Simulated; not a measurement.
# SrAg3BRu: from a guess to a relaxed structure, part 2 of 2

Aim: relax a trial structure of SrAg3BRu and see where it ends.

DFT PBE, scalar-relativistic, plane waves, PAW.

## 5. Spin check on a coarse mesh

File input.yaml:

```yaml
crystal:
  lattice:
    - [3.5817915173, 0.0, 0.0]
    - [-1.7908957586, 3.101922445, 0.0]
    - [0.0, 0.0, 10.7815923034]
  atoms:
    - { symbol: Sr, position: [0.3333333333, 0.6666666667, 0.7811763899] }
    - { symbol: Ag, position: [0.0, 0.0, 0.0126729542] }
    - { symbol: Ag, position: [0.0, 0.0, 0.3726803942] }
    - { symbol: Ag, position: [0.6666666667, 0.3333333333, 0.5516360653] }
    - { symbol: B, position: [0.3333333333, 0.6666666667, 0.1861343451] }
    - { symbol: Ru, position: [0.6666666667, 0.3333333333, 0.1930799311], spin: 1.0 }
basis:
  ecutwfc: 420
kpoints:
  mp_grid: { grid: [6, 6, 2] }
hamiltonian:
  xc: pbe
scf:
  occupations: { method: gaussian, width: 0.1 }
  lower_state_search: "off"
output:
  forces: true
  stress: true
  eigenvalues: true
  populations: true
magnetization:
  spin_polarized: true
```

Command:

```bash
dft run input.yaml --threads 1 --pin off --max-ram 2560MiB --backend cpu --events-out ev --progress --plain --runs-dir out
```

Standard output (excerpt; [...] marks lines left out):

```text
[...]
SCF converged after 28 iterations
Magnetization: -0.0010 μB (42.9995 up, 43.0005 down)
Absolute magnetization: 0.0011 μB (∫|ρ↑−ρ↓|, with the PAW one-centre terms)
Spin contamination: 0.0000 ħ² per cell (⟨S²⟩ above its minimum at these occupations)
Per-site moments (μB) at R_I (Å): [(-5.175389231943126e-5, 1.3303426005873304), (-5.114063229765621e-5, 1.150129655227689), (-3.925108973367662e-5, 1.1666604886566945), (-5.221928470155643e-6, 1.1666604886566945), (2.3498756373458347e-5, 0.8535877802109001), (-0.000504997371644276, [...]
Free energy (F): -32348.749225 eV
[...]
E sigma→0 (E₀):  -32348.734408 eV
Entropy (-TS):   -0.029635 eV (-4.939 meV/atom)
Fermi energy:    12.417237 eV
[...]
--- Forces (eV/Å), atoms counted from 1 ---
  atom   1  Sr     0.00000000     0.00000000     0.00435671
  atom   2  Ag     0.00000000     0.00000000     0.01442390
  atom   3  Ag     0.00000000    -0.00000000    -0.03948751
  atom   4  Ag    -0.00000000    -0.00000000     0.00494330
  atom   5  B      0.00000000    -0.00000000     0.00306634
  atom   6  Ru    -0.00000000    -0.00000000     0.01270227
[...]
--- Stress (GPa, compression-positive) ---
       -0.381867      -0.000000       0.000000
       -0.000000      -0.381867       0.000000
        0.000000       0.000000       0.071659
  P = ⅓ Tr σ = -0.2307 GPa (-2.307 kbar)
--- Band table (eV; the first three rows and the last of 28) ---
[...]
--- Löwdin populations: 6 sites ---
  site symbol       q [e]    m [muB]
     0     Sr      9.0371    -0.0001
     1     Ag     18.7705    -0.0001
     2     Ag     18.6503    -0.0000
     3     Ag     19.1538    -0.0000
     4      B      3.6377     0.0000
     5     Ru     15.9922    -0.0007
  spilling = 0.008819 (of n_electrons = 86.000000)
```

Run time: 78 s. Hardware: 1 thread of Intel Xeon at 2.50GHz (Skylake/Cascade Lake), shared host; peak memory 0.46 GiB.

Site by site:

| atom | Löwdin electrons |
| --- | --- |
| Sr1 | 9.04 |
| Ag2 | 18.77 |
| Ag3 | 18.65 |
| Ag4 | 19.15 |
| B5 | 3.64 |
| Ru6 | 15.99 |

The Löwdin counts miss 0.76 of the 86 electrons, which the atomic orbitals do not span, so they are no charges.

The same cell is solved with trial moments on Ru. The largest site moment that stays is 0.00 μB and the cell's total 0.00 μB. The workflow keeps spin only above 0.25 μB on a site, so the next run goes without spin.

## 6. Final relaxation

The end of the coarse run is made exact in the group found at a tolerance of 0.06 Å and reduced to its primitive cell.

File input.yaml:

```yaml
crystal:
  lattice:
    - [3.5817915173, 0.0, 0.0]
    - [-1.7908957586, 3.101922445, 0.0]
    - [0.0, 0.0, 10.7815923034]
  atoms:
    - { symbol: Sr, position: [0.3333333333, 0.6666666667, 0.7811763899] }
    - { symbol: Ag, position: [0.0, 0.0, 0.0126729542] }
    - { symbol: Ag, position: [0.0, 0.0, 0.3726803942] }
    - { symbol: Ag, position: [0.6666666667, 0.3333333333, 0.5516360653] }
    - { symbol: B, position: [0.3333333333, 0.6666666667, 0.1861343451] }
    - { symbol: Ru, position: [0.6666666667, 0.3333333333, 0.1930799311] }
basis:
  ecutwfc: 420
kpoints:
  mp_grid: { grid: [12, 12, 4] }
hamiltonian:
  xc: pbe
scf:
  occupations: { method: gaussian, width: 0.1 }
output:
  forces: true
  stress: true
  eigenvalues: true
  write_density: true
  write_potential: true
  elf: true
  volumetric_format: npy
relax:
  adjacent_minimum: "off"
  f_tol: 0.01
  max_steps: 80
  cell: { stress_tol: 0.05 }
```

Command:

```bash
dft run input.yaml --threads 1 --pin off --max-ram 2560MiB --backend cpu --events-out ev --progress --plain --runs-dir out
```

Standard output (excerpt; [...] marks lines left out):

```text
Warning: RAYON_NUM_THREADS=1 ignored (pool sized by the plan → 1); use --threads N
[...]
Pseudopotentials: kind: paw
Pseudopotential: Sr, paw, valence charge 10, recommended cutoff 420 eV (normal), Sr.paw
Pseudopotential: Ag, paw, valence charge 19, recommended cutoff 420 eV (normal), Ag.paw
Pseudopotential: B, paw, valence charge 3, recommended cutoff 420 eV (normal), B.paw
Pseudopotential: Ru, paw, valence charge 16, recommended cutoff 420 eV (normal), Ru.paw
Functional definition: PBE
[...]
Crystal: 6 atoms, lattice volume = 119.788 Å³
Basis set: ecut = 420 eV, 2275 PW (Γ), exchange–correlation on 48×48×150 points (8 copies of the dense FFT grid, shifted against one another)
Bands: 52, of which v1, the nominal top of the filled ones, is band 43 counted from 1 (42 counted from 0)
Symmetry: 6 space group operations
Space group: P3m1 (ITA 156), of the structure as read, at distance tolerance 4.9e-5 Å
[...]
--- Relaxed structure (4 steps of the walk, 4 accepted, 1 SCFs on fresh bases) ---
  F+E_penalty+E_count = -32348.77349455 eV   max|allowed force component| = 5.753e-3 eV/Å   (the final SCF, on the basis selected at the relaxed cell)
  cell:  # Å, volume = 119.4614 Å³
    - [3.5672229206637933, -2.8750106868127714e-11, 7.463367077236228e-34]
    - [-1.7836114603069984, 3.0893056702713415, -1.019514902516892e-33]
    - [2.2465568040075287e-33, -2.246556804007529e-33, 10.840175806588578]
  atoms:
    - { symbol: Sr, position: [0.33333333333333326, 0.6666666666666666, 0.7815584840187934] }
    - { symbol: Ag, position: [-4.146291866906496e-34, 3.65630916024795e-34, 0.012316896923117635] }
    - { symbol: Ag, position: [-7.605190601561095e-34, 8.209448869251825e-34, 0.37186738349520654] }
    - { symbol: Ag, position: [0.6666666666666666, 0.33333333333333337, 0.5519141455723187] }
    - { symbol: B, position: [0.33333333333333326, 0.6666666666666666, 0.1866124724732565] }
    - { symbol: Ru, position: [0.6666666666666666, 0.33333333333333337, 0.19311069731730712] }
```

It took 5.9 min on 1 thread of Intel Xeon at 2.50GHz (Skylake/Cascade Lake), shared host; peak memory 0.62 GiB.

Step by step:

| step | energy from step 1 (eV/cell) | largest force component (eV/Å) | pressure (GPa) | volume (Å³) |
| --- | --- | --- | --- | --- |
| 1 | 0.0000 | 0.0714 | -0.26 | 119.79 |
| 2 | -0.0010 | 0.0492 | 0.08 | 119.41 |
| 3 | -0.0016 | 0.0105 | 0.01 | 119.47 |
| 4 | -0.0019 | 0.0057 | 0.01 | 119.46 |
| 5 | -0.0017 | 0.0058 | 0.01 | 119.46 |

Step 1 is the start. Step 5 repeats the geometry before it on a plane-wave basis chosen anew for that cell, so its energy need not be comparable with the rows above.

|  | before | after | change |
| --- | --- | --- | --- |
| a (Å) | 3.582 | 3.567 | -0.4 % |
| b (Å) | 3.582 | 3.567 | -0.4 % |
| c (Å) | 10.782 | 10.840 | +0.5 % |
| volume (Å³/atom) | 19.96 | 19.91 | -0.3 % |
| shortest distance (Å) | 2.069 | 2.061 | -0.4 % |
| space group (0.01 Å) | P3m1 | P3m1 | same |

Forces and stress were held to the start's 6 operations: a distortion of lower symmetry was not tested.

Density in a lattice plane of the grid's cell (edges 3.57 and 10.84 Å, at 0.333 of the third edge), which holds Ag and Ru.

Ten even steps from ' ' (0.05 e/Å³) to '@' (18.54 e/Å³):
```
                
                
                
                
                
                
                
        ..----  
        --@@##..
          --::  
                
                
                
                
          ::..  
        ::++==..
        ..--::  
                
                
                
```
Columns run along the first of these edges and rows up along the second, over one cell in 8 and 20 even steps from the bottom left corner. Atoms in the plane (fractional): Ag at (0.67, 0.55), Ru at (0.67, 0.19).

ELF in the same plane.

Ten even steps from '0' (0.07) to '9' (0.82):
```
12111221
11112332
01100110
26510000
25410320
00003442
20122222
11124663
11126985
11114663
11111111
12111111
12111111
11111111
23324773
36527355
35426774
21121221
11111111
12211111
```
Columns run along the first of these edges and rows up along the second, over one cell in 8 and 20 even steps from the bottom left corner. Atoms in the plane (fractional): Ag at (0.67, 0.55), Ru at (0.67, 0.19).

Both are smooth fields of the valence electrons: close to the nuclei they are not physical.

Outside the cores ELF peaks at 0.80 on the B–Ru line, 0.7 Å from B; 0.52 between the atoms, 1.9 Å from Ag.

## 7. What came out

The summary covers parts 1 to 2. Changes of volume or cell count from the first structure of part 1.

| quantity | value |
| --- | --- |
| symmetry at the end (tolerance 0.05 Å) | space group P3m1 (No. 156) |
| conventional cell | a = 3.567 Å, b = 3.567 Å, c = 10.840 Å, α = 90.00°, β = 90.00°, γ = 120.00° |
| volume | 19.91 Å³/atom |
| energy over the elements | +0.29 eV/atom |
| gap on the mesh | none (metal) |

In words: The space group P3m1 (No. 156) is kept, and the volume per atom shrinks by 7.8 % from the first guess. With a positive formation energy it can't be a ground state. No finished test with a distortion of lower symmetry is shown, so the end may be a saddle point. Other magnetic orders were not searched.
